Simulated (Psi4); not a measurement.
**InClF2 (SMILES [F][In]([F])[Cl]) at B3LYP/def2-TZVP (core potential, sweep point 3)**

Aim: the vertical ionisation energy of InClF2 at B3LYP/def2-TZVP (core potential, sweep point 3), from 2 runs. 

Program for the calculation: Psi4 1.11.

### 1 The molecule

InClF2 has 4 atoms, charge 0, and is taken as a singlet. SMILES: `[F][In]([F])[Cl]`. The coordinates come from a PBE0-D4/def2-TZVP relaxation.

Bond lengths: F1–In2 1.923 Å, In2–F3 1.923 Å, In2–Cl4 2.277 Å. Angles: F1–In2–F3 114.8°, F1–In2–Cl4 122.6°, F3–In2–Cl4 122.6°.

### 2 The energy at B3LYP/def2-TZVP (core potential, sweep point 3)

The input, job.inp:

```
memory 1.6 GB

molecule geom {
  0 1
  F      0.588200     0.614600     1.749600
  In     0.046700    -0.040500     0.025100
  F      0.831500    -1.720700    -0.482100
  Cl    -1.410900     1.086300    -1.312800
  symmetry c1
}

set globals {
  basis def2-TZVP
  reference rks
  puream true
  scf_type pk
  dft_radial_points 99
  dft_spherical_points 590
}

E, wfn = energy("b3lyp", return_wfn=True)
print_variables()
```

Run with:

```sh
psi4 -n 1 job.inp job.out
```

job.out:

```text
[...]
    !!!  WARNING: ECP capability is in beta. Please check occupations closely.  !!!
[...]
  Running in c1 symmetry.
[...]
  Nuclear repulsion =  244.158990462678702
[...]
  Multiplicity = 1
[...]
  Nalpha       = 28
  Nbeta        = 28
[...]
    Number of basis functions: 149
[...]
   @RKS iter   1:  -850.05432707332716   -1.09033e+00   5.92919e-03 ADIIS/DIIS
[...]
   @RKS iter   9:  -850.31043004260732   -1.62344e-08   7.31264e-07 DIIS
[...]
    Orbital Energies [Eh]
    ---------------------
    Doubly Occupied:
       1A   -101.548506     2A    -24.656307     3A    -24.656302
       4A     -9.480687     5A     -7.240379     6A     -7.234761
       7A     -7.234144     8A     -4.741087     9A     -3.151746
      10A     -3.140994    11A     -3.139200    12A     -1.146284
      13A     -1.144357    14A     -0.873261    15A     -0.835994
      16A     -0.834320    17A     -0.831347    18A     -0.822782
      19A     -0.799090    20A     -0.490306    21A     -0.427420
      22A     -0.422686    23A     -0.412108    24A     -0.399121
      25A     -0.395506    26A     -0.384567    27A     -0.359217
      28A     -0.353659
[...]
  @RKS Final Energy:  -850.31043004260732
   => Energetics <=
    Nuclear Repulsion Energy =            244.1589904626787018
    One-Electron Energy =               -1736.6537850386678201
    Two-Electron Energy =                 695.5908397095560076
    DFT Exchange-Correlation Energy =     -53.4064751761742045
    Empirical Dispersion Energy =           0.0000000000000000
    VV10 Nonlocal Energy =                  0.0000000000000000
    Total Energy =                       -850.3104300426073223
[...]
 Multipole Moments:
 ------------------------------------------------------------------------------------
     Multipole            Electronic (a.u.)      Nuclear  (a.u.)        Total (a.u.)
 ------------------------------------------------------------------------------------
 L = 1.  Multiply by 2.5417464519 to convert [e a0] to [Debye]
 Dipole X            :          9.4371682           -9.7511753           -0.3140071
 Dipole Y            :         -7.2968530            7.5394122            0.2425593
 Dipole Z            :          8.6627491           -8.9509166           -0.2881675
 Magnitude           :                                                    0.4903835
[...]
```

Run time: 39 s. Hardware: 1 thread of Intel Xeon Platinum 8259CL at 2.50GHz (Skylake/Cascade Lake), shared host; peak memory 1.2 GiB.

### 3 The doublet cation at the same level

The input, job.inp:

```
memory 1.6 GB

molecule {
  1 2
  F      0.588200     0.614600     1.749600
  In     0.046700    -0.040500     0.025100
  F      0.831500    -1.720700    -0.482100
  Cl    -1.410900     1.086300    -1.312800
  symmetry c1
}

set {
  basis def2-TZVP
  reference uks
  puream true
  scf_type pk
  dft_radial_points 99
  dft_spherical_points 590
  maxiter 100
}

energy_value, wavefunction = energy('b3lyp', return_wfn=True)
```

Run with:

```sh
psi4 -n 1 job.inp job.out
```

job.out:

```text
[...]
    !!!  WARNING: ECP capability is in beta. Please check occupations closely.  !!!
[...]
  Running in c1 symmetry.
[...]
  Nuclear repulsion =  244.158990462678702
[...]
  Multiplicity = 2
[...]
  Nalpha       = 28
  Nbeta        = 27
[...]
    Number of basis functions: 149
[...]
   @UKS iter   1:  -849.56710798948666   -6.03109e-01   5.82329e-03 ADIIS/DIIS
[...]
   @UKS iter  19:  -849.85588777097291   -8.98210e-08   8.09988e-07 DIIS
[...]
   @S^2 Observed:                7.566193216E-01
[...]
    Orbital Energies [Eh]
    ---------------------
    Alpha Occupied:
       1A   -101.884065     2A    -24.885789     3A    -24.885766
       4A     -9.811983     5A     -7.579663     6A     -7.566847
       7A     -7.561716     8A     -4.982117     9A     -3.389708
      10A     -3.383887    11A     -3.380422    12A     -1.368437
      13A     -1.366761    14A     -1.172373    15A     -1.074582
      16A     -1.070894    17A     -1.069161    18A     -1.063997
      19A     -1.059624    20A     -0.734827    21A     -0.694504
      22A     -0.674440    23A     -0.652908    24A     -0.643689
      25A     -0.621859    26A     -0.614587    27A     -0.612548
      28A     -0.611642
    Alpha Virtual:
[...]
  @UKS Final Energy:  -849.85588777097291
   => Energetics <=
    Nuclear Repulsion Energy =            244.1589904626787018
    One-Electron Energy =               -1722.3309242652912872
    Two-Electron Energy =                 681.4249364280705095
    DFT Exchange-Correlation Energy =     -53.1088903964309154
    Empirical Dispersion Energy =           0.0000000000000000
    VV10 Nonlocal Energy =                  0.0000000000000000
    Total Energy =                       -849.8558877709729131
[...]
 Multipole Moments:
 ------------------------------------------------------------------------------------
     Multipole            Electronic (a.u.)      Nuclear  (a.u.)        Total (a.u.)
 ------------------------------------------------------------------------------------
 L = 1.  Multiply by 2.5417464519 to convert [e a0] to [Debye]
 Dipole X            :          8.4168778           -9.7511753           -1.3342975
 Dipole Y            :         -6.5081638            7.5394122            1.0312484
 Dipole Z            :          7.7261995           -8.9509166           -1.2247171
 Magnitude           :                                                    2.0841678
[...]
```

It took 91 s on 1 thread of Intel Xeon Platinum 8259CL at 2.50GHz (Skylake/Cascade Lake), shared host; peak memory 1.2 GiB.

### 4 What came out

At B3LYP/def2-TZVP (core potential, sweep point 3):

```
                                          quantity          value
                      singlet InClF2: total energy  -850.31043 Eh
                     singlet InClF2: dipole moment         1.25 D
                       singlet InClF2: HOMO energy       -9.62 eV
                       singlet InClF2: LUMO energy       -3.55 eV
                     singlet InClF2: HOMO–LUMO gap        6.07 eV
                      doublet cation: total energy  -849.85589 Eh
doublet cation: HOMO energy (highest over α and β)      -16.24 eV
 doublet cation: LUMO energy (lowest over α and β)      -14.98 eV
                              doublet cation: ⟨S²⟩          0.757
vertical ionisation energy (to the doublet cation)      12.369 eV
```

What this shows: Removing an electron at fixed nuclei costs 12.37 eV (285 kcal/mol). −ε(HOMO) before ionisation, 9.62 eV, is 2.75 eV below this ionisation energy.
